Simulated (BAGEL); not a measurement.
# CaBr (SMILES [Ca][Br]): CASPT2(9,8)/cc-pVTZ (density fitting with qzvpp-jkfit)

What is the vertical ionisation energy of CaBr at CASPT2(9,8)/cc-pVTZ (density fitting with qzvpp-jkfit)? 

The calculation is run with BAGEL 1.2.2.

3 further runs of the same task are left out: 3 set aside as unsound or not needed.

## Step 1: The system as given

The species is CaBr (2 atoms), meant as a doublet with charge 0. As SMILES, `[Ca][Br]`. The shape comes from GFN2-xTB, which is rough for such elements, and wasn't checked as a minimum.

Bond lengths: Ca1–Br2 2.633 Å.

## Step 2: A single-point energy at CASPT2(9,8)/cc-pVTZ (density fitting with qzvpp-jkfit)

Contents of caspt2.json:

```json
{ "bagel" : [

{
  "title" : "molecule",
  "basis" : "cc-pvtz.json",
  "df_basis" : "qzvpp-jkfit",
  "angstrom" : true,
  "geometry" : [
    { "atom" : "Ca", "xyz" : [       0.000000,       0.000000,       0.000000 ] },
    { "atom" : "Br", "xyz" : [       0.000000,       0.000000,       2.632710 ] }
  ]
},

{ "title" : "hf", "charge" : 1 },

{ "title" : "casscf", "nstate" : 1, "nact" : 8, "nclosed" : 23, "nspin" : 1, "maxiter" : 200, "natocc" : true },

{ "title" : "print", "file" : "orbitals.molden", "orbitals" : true },

{ "title" : "smith", "method" : "caspt2", "ms" : true, "xms" : true, "sssr" : true, "shift" : 0.0, "ncore" : 14 }

]}
```

The basis set cc-pVTZ is read from a file made from the Basis Set Exchange's data (not shown).

The run is started by

```
$ BAGEL_NUM_THREADS=1 BAGEL caspt2.json > caspt2.out
```

What it wrote:

```text
* using 1 threads per process

  ===============================================================
  ===============================================================

  *** Geometry ***

  { "atom" : "Ca", "xyz" : [      0.000000,      0.000000,      0.000000 ] },
  { "atom" : "Br", "xyz" : [      0.000000,      0.000000,      4.975101 ] },

  Number of auxiliary basis functions:      426

  Since a DF basis is specified, we compute 2- and 3-index integrals:
    o Being stored without compression. Storage requirement is 0.025 GB

  Number of basis functions:       86
  Number of electrons      :       55

    * METHOD: MOLECULE                             0.25

  *** RHF ***

  === Nuclear Repulsion ===
   140.7006648924

      * DIIS with orbital gradients will be used.

  === RHF iteration (cc-pvtz.json) ===
      0      -3249.06128499          0.00852799           0.06
      1      -3249.10208934          0.00400388           0.06
      2      -3249.10989777          0.00057125           0.06
      3      -3249.11027913          0.00016692           0.06
      4      -3249.11032518          0.00004664           0.06
      5      -3249.11032904          0.00000959           0.06
      6      -3249.11032917          0.00000230           0.06
      7      -3249.11032918          0.00000074           0.06
      8      -3249.11032918          0.00000020           0.06
      9      -3249.11032918          0.00000006           0.06
     10      -3249.11032918          0.00000002           0.06
     11      -3249.11032918          0.00000001           0.06
    * SCF iteration converged.

    * Permanent dipole moment:
           (   -0.000000,     0.000000,     5.883796) a.u.

    * METHOD: HF                                   0.95

  ---------------------------
      CASSCF calculation
  ---------------------------

    * nstate   :      1
    * nclosed  :     23
    * nact     :      8
    * nvirt    :     55
  === CASSCF iteration (cc-pvtz.json) ===

    * Using the second-order algorithm

      0  0     -3249.31768322     5.10e-03      0.05

      1  0     -3249.32526158     3.99e-04      0.37

      2  0     -3249.32827402     4.39e-04      0.34

      3  0     -3249.34191440     1.07e-03      0.37

      4  0     -3249.35247930     3.53e-04      0.39

      5  0     -3249.35420246     1.94e-04      0.44

      6  0     -3249.35997794     7.03e-04      0.43

      7  0     -3249.36833940     6.20e-04      0.46

      8  0     -3249.37060895     2.92e-04      0.48

      9  0     -3249.37076362     9.66e-05      0.52

     10  0     -3249.37077047     2.66e-05      0.51

     11  0     -3249.37077085     6.78e-06      0.51

     12  0     -3249.37077087     1.68e-06      0.51

     13  0     -3249.37077088     4.11e-07      0.52

     14  0     -3249.37077088     1.01e-07      0.47

     15  0     -3249.37077088     2.47e-08      0.47

     16  0     -3249.37077088     6.20e-09      0.43

    * Second-order optimization converged. *

     guess   0:   closed 1111....             open ....1...

  === FCI iteration ===

      0  0     -3249.32460024     4.51e-03      0.00
      1  0     -3249.36896241     1.12e-03      0.00
      2  0     -3249.37073070     1.71e-04      0.00
      3  0     -3249.37076970     2.59e-05      0.00
      4  0     -3249.37077078     7.56e-06      0.00
      5  0     -3249.37077087     1.73e-06      0.00
      6  0     -3249.37077088     2.85e-07      0.00
      7  0     -3249.37077088     4.55e-08      0.00
      8  0     -3249.37077088     1.23e-08      0.00
      9  0     -3249.37077088     3.15e-09      0.00
     10  0     -3249.37077088     6.19e-10      0.00
     11  0     -3249.37077088     1.08e-10      0.00
     12  0 *   -3249.37077088     2.44e-11      0.00

     * ci vector, state   0, <S^2> = 0.7500
       2222a...     0.9864369524
       222.a2..     0.0556744217

    * METHOD: CASSCF                               7.43

    * METHOD: PRINT                                0.02

  === SMITH program ===

    * freezing 14 orbitals

    * Approximate memory requirement for SMITH calulation per MPI process:
      o Storage requirement for T-amplitude, lambda, and residual is 0.01 GB
      o Storage requirement for MO integrals is 0.01 GB
    * Calculating and saving rdm4f

    * Zeroth order energy : state  0       -4.2462200365

    * CASPT2 iteration is performed using redundant basis

      ---- iteration ----

        0    -0.35039876     0.00607250      0.19
        1    -0.35218018     0.00073327      0.18
        2    -0.35223040     0.00011558      0.18
        3    -0.35223156     0.00001874      0.18
        4    -0.35223160     0.00000359      0.18
        5    -0.35223161     0.00000060      0.18

      -------------------

    * CASPT2 energy : state  0    -3249.7230024821
        reference weight              0.9029782785

    * METHOD: SMITH                                2.32

  ===============================================================
```

Run time: 11 s. Hardware: 1 thread of Arm Neoverse V1, shared host; peak memory 0.28 GiB.

## Step 3: The singlet cation, same level

Contents of input.json:

```json
{ "bagel": [

{
  "title": "molecule",
  "basis": "cc-pvtz.json",
  "df_basis": "qzvpp-jkfit",
  "angstrom": true,
  "geometry": [
    { "atom": "Ca", "xyz": [       0.000000,       0.000000,       0.000000 ] },
    { "atom": "Br", "xyz": [       0.000000,       0.000000,       2.632710 ] }
  ]
},

{
  "title": "hf",
  "charge": 1
},

{
  "title": "casscf",
  "nstate": 1,
  "nact": 8,
  "nclosed": 23,
  "charge": 1,
  "maxiter": 200,
  "natocc": true
},

{
  "title": "print",
  "file": "orbitals.molden",
  "orbitals": true
},

{
  "title": "smith",
  "method": "caspt2",
  "ms": true,
  "xms": true,
  "sssr": true,
  "shift": 0.0,
  "ncore": 14
}

]}
```

The basis set cc-pVTZ is read from a file made from the Basis Set Exchange's data (not shown).

The run is started by

```
$ BAGEL_NUM_THREADS=1 BAGEL input.json > input.out
```

What it wrote:

```text
* using 1 threads per process

  ===============================================================
  ===============================================================

  *** Geometry ***

  { "atom" : "Ca", "xyz" : [      0.000000,      0.000000,      0.000000 ] },
  { "atom" : "Br", "xyz" : [      0.000000,      0.000000,      4.975101 ] },

  Number of auxiliary basis functions:      426

  Since a DF basis is specified, we compute 2- and 3-index integrals:
    o Being stored without compression. Storage requirement is 0.025 GB

  Number of basis functions:       86
  Number of electrons      :       55

    * METHOD: MOLECULE                             0.26

  *** RHF ***

  === Nuclear Repulsion ===
   140.7006648924

      * DIIS with orbital gradients will be used.

  === RHF iteration (cc-pvtz.json) ===
      0      -3249.06128499          0.00852799           0.07
      1      -3249.10208934          0.00400388           0.07
      2      -3249.10989777          0.00057125           0.07
      3      -3249.11027913          0.00016692           0.07
      4      -3249.11032518          0.00004664           0.07
      5      -3249.11032904          0.00000959           0.07
      6      -3249.11032917          0.00000230           0.07
      7      -3249.11032918          0.00000074           0.07
      8      -3249.11032918          0.00000020           0.07
      9      -3249.11032918          0.00000006           0.07
     10      -3249.11032918          0.00000002           0.07
     11      -3249.11032918          0.00000001           0.07
    * SCF iteration converged.

    * Permanent dipole moment:
           (   -0.000000,     0.000000,     5.883796) a.u.

    * METHOD: HF                                   1.08

  ---------------------------
      CASSCF calculation
  ---------------------------

    * nstate   :      1
    * nclosed  :     23
    * nact     :      8
    * nvirt    :     55
  === CASSCF iteration (cc-pvtz.json) ===

    * Using the second-order algorithm

      0  0     -3249.11043403     3.40e-05      0.06

      1  0     -3249.11256786     5.62e-04      0.44

      2  0     -3249.12279687     9.29e-04      0.48

      3  0     -3249.14158051     9.40e-04      0.50

      4  0     -3249.15462282     4.64e-04      0.52

[... 115 lines of this table left out ...]

     63  0     -3249.17593267     1.39e-08      0.49

     64  0     -3249.17593267     4.94e-09      0.48

    * Second-order optimization converged. *

     guess   0:   closed 1111....             open ........

  === FCI iteration ===

      0  0     -3249.10995261     4.77e-03      0.00
      1  0     -3249.17296214     1.26e-03      0.00
      2  0     -3249.17584153     2.27e-04      0.00
      3  0     -3249.17592985     3.77e-05      0.00
      4  0     -3249.17593254     8.49e-06      0.00
      5  0     -3249.17593267     1.87e-06      0.00
      6  0     -3249.17593267     4.66e-07      0.00
      7  0     -3249.17593267     8.71e-08      0.00
      8  0     -3249.17593267     1.65e-08      0.00
      9  0     -3249.17593267     2.33e-09      0.00
     10  0     -3249.17593267     3.54e-10      0.00
     11  0 *   -3249.17593267     6.00e-11      0.00

     * ci vector, state   0, <S^2> = -0.0000
       2222....    -0.9802843174
       222...2.     0.0581479143

    * METHOD: CASSCF                              31.83

    * METHOD: PRINT                                0.02

  === SMITH program ===

    * freezing 14 orbitals

    * Approximate memory requirement for SMITH calulation per MPI process:
      o Storage requirement for T-amplitude, lambda, and residual is 0.01 GB
      o Storage requirement for MO integrals is 0.01 GB
    * Calculating and saving rdm4f

    * Zeroth order energy : state  0       -5.3067394768

    * CASPT2 iteration is performed using redundant basis

      ---- iteration ----

        0    -0.32149306     0.00649538      0.19
        1    -0.32343386     0.00084402      0.19
        2    -0.32348908     0.00013111      0.19
        3    -0.32349070     0.00002844      0.20
        4    -0.32349076     0.00000451      0.20
        5    -0.32349076     0.00000079      0.21

      -------------------

    * CASPT2 energy : state  0    -3249.4994234387
        reference weight              0.9150073374

    * METHOD: SMITH                                2.56

  ===============================================================
```

It took 36 s on 1 thread of Arm Neoverse V1, shared host; peak memory 0.32 GiB.

## Step 4: What came out

Level: CASPT2(9,8)/cc-pVTZ (density fitting with qzvpp-jkfit), 14 core orbitals frozen.

| quantity | value |
| --- | --- |
| doublet CaBr: total energy | -3249.72300 Eh |
| singlet cation: total energy | -3249.49942 Eh |
| vertical ionisation energy (to the singlet cation) | 6.084 eV |

The vertical ionisation energy comes to 6.08 eV (587 kJ/mol). 
